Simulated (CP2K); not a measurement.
# GeSiH4O2 (SMILES [OH][Ge][O][SiH3]): PM6

Aim: the vertical singlet–triplet gap of GeSiH4O2 at PM6, from 2 runs. 

The calculation is run with CP2K 2026.2.

6 further runs of the same task are left out: 2 that didn't finish, 4 set aside as unsound or not needed. Runs told in other sessions of the task aren't counted.

## Step 1: The system as given

The species is GeSiH4O2 (8 atoms), meant as a singlet with charge 0. SMILES: `[OH][Ge][O][SiH3]`. The coordinates come from a PBE0-D4/def2-TZVP relaxation. This is one conformer, not always the lowest.

Bond lengths: O1–Ge2 1.774 Å, Ge2–O3 1.800 Å, O3–Si4 1.640 Å, O1–H5 0.964 Å, Si4–H6 1.486 Å, Si4–H7 1.490 Å, Si4–H8 1.486 Å. Angles: O1–Ge2–O3 96.3°, Ge2–O3–Si4 137.6°, Ge2–O1–H5 112.5°, O3–Si4–H6 109.6°, O3–Si4–H7 110.8°, O3–Si4–H8 109.6°, H6–Si4–H7 108.8°, H6–Si4–H8 109.2°, H7–Si4–H8 108.8°.

## Step 2: The energy at PM6

The input, job.inp:

```
&GLOBAL
 PROJECT_NAME job
 RUN_TYPE ENERGY
 PRINT_LEVEL MEDIUM
&END GLOBAL
&FORCE_EVAL
 METHOD QUICKSTEP
 &DFT
  CHARGE 0
  MULTIPLICITY 1
  &QS
   METHOD PM6
   EPS_DEFAULT 1.0E-10
   &SE
    &COULOMB
     CUTOFF [angstrom] 50
     RC_RANGE [angstrom] 0
    &END COULOMB
    &EXCHANGE
     CUTOFF [angstrom] 50
     RC_RANGE [angstrom] 0
    &END EXCHANGE
   &END SE
  &END QS
  &POISSON
   PERIODIC NONE
   POISSON_SOLVER ANALYTIC
  &END POISSON
  &SCF
   SCF_GUESS ATOMIC
   EPS_SCF 1.0E-06
   MAX_SCF 100
   ADDED_MOS 8
   &DIAGONALIZATION
    ALGORITHM STANDARD
   &END DIAGONALIZATION
   &MIXING
    METHOD DIRECT_P_MIXING
    ALPHA 0.4
   &END MIXING
  &END SCF
  &PRINT
   &MOMENTS
    PERIODIC F
    REFERENCE COM
    MAX_MOMENT 1
   &END MOMENTS
   &MO ON
    ENERGIES T
    OCCUPATION_NUMBERS T
    NDIGITS 6
    &EACH
     QS_SCF 0
    &END EACH
    ADD_LAST NUMERIC
   &END MO
   &HIRSHFELD OFF
   &END HIRSHFELD
  &END PRINT
 &END DFT
 &SUBSYS
  &CELL
   ABC [angstrom] 19.7 20.8 18.2
   PERIODIC NONE
  &END CELL
  &COORD
   O      1.410100     2.505300     0.149500
   Ge     1.623900     0.902600    -0.581400
   O      0.084300     0.200200     0.031000
   Si    -0.715100    -1.229100    -0.056600
   H      0.587200     2.577300     0.646600
   H     -2.046000    -1.018000    -0.682500
   H      0.048600    -2.214700    -0.872700
   H     -0.900800    -1.780800     1.310300
  &END COORD
  &TOPOLOGY
   &CENTER_COORDINATES
   &END CENTER_COORDINATES
  &END TOPOLOGY
 &END SUBSYS
&END FORCE_EVAL
```

Started as:

```
$ OMP_NUM_THREADS=1 cp2k.psmp -i job.inp > job.out 2>&1
```

What it wrote:

```text
CP2K| version string:                                       CP2K version 2026.2
[...]
 GLOBAL| Method name                                                        CP2K
[...]
 GLOBAL| Run type                                                         ENERGY
[...]
                             - Atoms:                                          8
[...]
                             - Spherical basis functions:                     25
[...]
 Number of electrons:                                                         24
[...]
     1 P_Mix/Diag. 0.40E+00    0.0     0.76809975       -24.0678477130 -2.41E+01
[...]
    16 DIIS/Diag.  0.21E-06    0.0     0.00000069       -28.8855149799 -5.97E-11
  *** SCF run converged in    16 steps ***
  Core-core repulsion energy [eV]:                           1175.00176311777886
  Core Hamiltonian energy [eV]:                             -1321.36476105621614
  Two-electron integral energy [eV]:                        -1279.30367615032696
  Electronic energy [eV]:                                   -1961.01659913137996
  Total energy [eV]:                                         -786.01483601360087
  Atomic reference energy [eV]:                               787.12732688785809
  Heat of formation [kcal/mol]:                                25.65465105097262
[...]
 SE_DIPOLE| Moment [Debye]         -1.09758049       0.49373125       0.81481784
 SE_DIPOLE| Derivative [a.u.]       0.00000000       0.00000000       0.00000000
 ENERGY| Total FORCE_EVAL ( QS ) energy [hartree]            -28.885514979945384
[...]
```

Run time: 0.22 s. Hardware: 1 thread of Arm Neoverse V2, shared host.

## Step 3: The triplet at the same level

The input, mol.inp:

```
&GLOBAL
  PROJECT_NAME mol
  RUN_TYPE ENERGY
  PRINT_LEVEL MEDIUM
&END GLOBAL
&FORCE_EVAL
  METHOD QS
  &DFT
    MULTIPLICITY 3
    UKS T
    &QS
      METHOD PM6
      EPS_DEFAULT 1.0E-10
      &SE
        &COULOMB
          CUTOFF [angstrom] 50
          RC_RANGE [angstrom] 0
        &END COULOMB
        &EXCHANGE
          CUTOFF [angstrom] 50
          RC_RANGE [angstrom] 0
        &END EXCHANGE
      &END SE
    &END QS
    &POISSON
      PERIODIC NONE
      POISSON_SOLVER ANALYTIC
    &END POISSON
    &SCF
      SCF_GUESS ATOMIC
      EPS_SCF 1.0E-06
      MAX_SCF 100
      ADDED_MOS 8
      &DIAGONALIZATION
        ALGORITHM STANDARD
      &END DIAGONALIZATION
      &MIXING
        METHOD DIRECT_P_MIXING
        ALPHA 0.4
      &END MIXING
    &END SCF
    &PRINT
      &MOMENTS
        PERIODIC F
        REFERENCE COM
        MAX_MOMENT 1
      &END MOMENTS
      &MO ON
        ENERGIES T
        OCCUPATION_NUMBERS T
        NDIGITS 6
        &EACH
          QS_SCF 0
        &END EACH
        ADD_LAST NUMERIC
      &END MO
      &HIRSHFELD OFF
      &END HIRSHFELD
    &END PRINT
  &END DFT
  &SUBSYS
    &CELL
      ABC 19.7 20.8 18.2
      PERIODIC NONE
    &END CELL
    &COORD
      O      1.410100     2.505300     0.149500
      Ge     1.623900     0.902600    -0.581400
      O      0.084300     0.200200     0.031000
      Si    -0.715100    -1.229100    -0.056600
      H      0.587200     2.577300     0.646600
      H     -2.046000    -1.018000    -0.682500
      H      0.048600    -2.214700    -0.872700
      H     -0.900800    -1.780800     1.310300
    &END COORD
    &TOPOLOGY
      &CENTER_COORDINATES
      &END CENTER_COORDINATES
    &END TOPOLOGY
  &END SUBSYS
&END FORCE_EVAL
```

Started as:

```
$ OMP_NUM_THREADS=1 cp2k.psmp -i mol.inp -o mol.out
```

What it wrote:

```text
CP2K| version string:                                       CP2K version 2026.2
[...]
 GLOBAL| Method name                                                        CP2K
[...]
 GLOBAL| Run type                                                         ENERGY
[...]
                             - Atoms:                                          8
[...]
                             - Spherical basis functions:                     25
[...]
 Number of electrons:                                                         13
[...]
     1 P_Mix/Diag. 0.40E+00    0.0     0.42682272       -24.0678477130 -2.41E+01
[...]
    24 DIIS/Diag.  0.12E-06    0.0     0.00000064       -28.7666324953  1.41E-12
  *** SCF run converged in    24 steps ***
  Core-core repulsion energy [eV]:                           1175.00176311777886
  Core Hamiltonian energy [eV]:                             -1308.18303346798871
  Two-electron integral energy [eV]:                        -1299.19721747792255
  Electronic energy [eV]:                                   -1957.78164220694975
  Total energy [eV]:                                         -782.77987908917112
  Atomic reference energy [eV]:                               787.12732688785809
  Heat of formation [kcal/mol]:                               100.25453585145186
[...]
 SE_DIPOLE| Moment [Debye]         -1.12994580       0.62117969       0.88155173
 SE_DIPOLE| Derivative [a.u.]       0.00000000       0.00000000       0.00000000
 ENERGY| Total FORCE_EVAL ( QS ) energy [hartree]            -28.766632495266080
[...]
```

Wall time 0.24 s (1 thread of Arm Neoverse V2, shared host).

## Step 4: Outcome

Level: PM6.

| quantity | value |
| --- | --- |
| singlet: total energy | -28.88551 Eh |
| singlet: dipole moment | 1.45 D |
| singlet: HOMO energy | -9.88 eV |
| singlet: LUMO energy | -0.69 eV |
| singlet: HOMO–LUMO gap | 9.19 eV |
| singlet: heat of formation | 25.7 kcal/mol |
| triplet: total energy | -28.76663 Eh |
| triplet: dipole moment | 1.56 D |
| triplet: HOMO energy (highest over α and β) | -6.63 eV |
| triplet: LUMO energy (lowest over α and β) | -3.93 eV |
| triplet: heat of formation | 100.3 kcal/mol |
| vertical energy of the triplet above the singlet | 3.235 eV |

In words: At this shape the triplet lies 3.23 eV (312 kJ/mol) above the singlet.
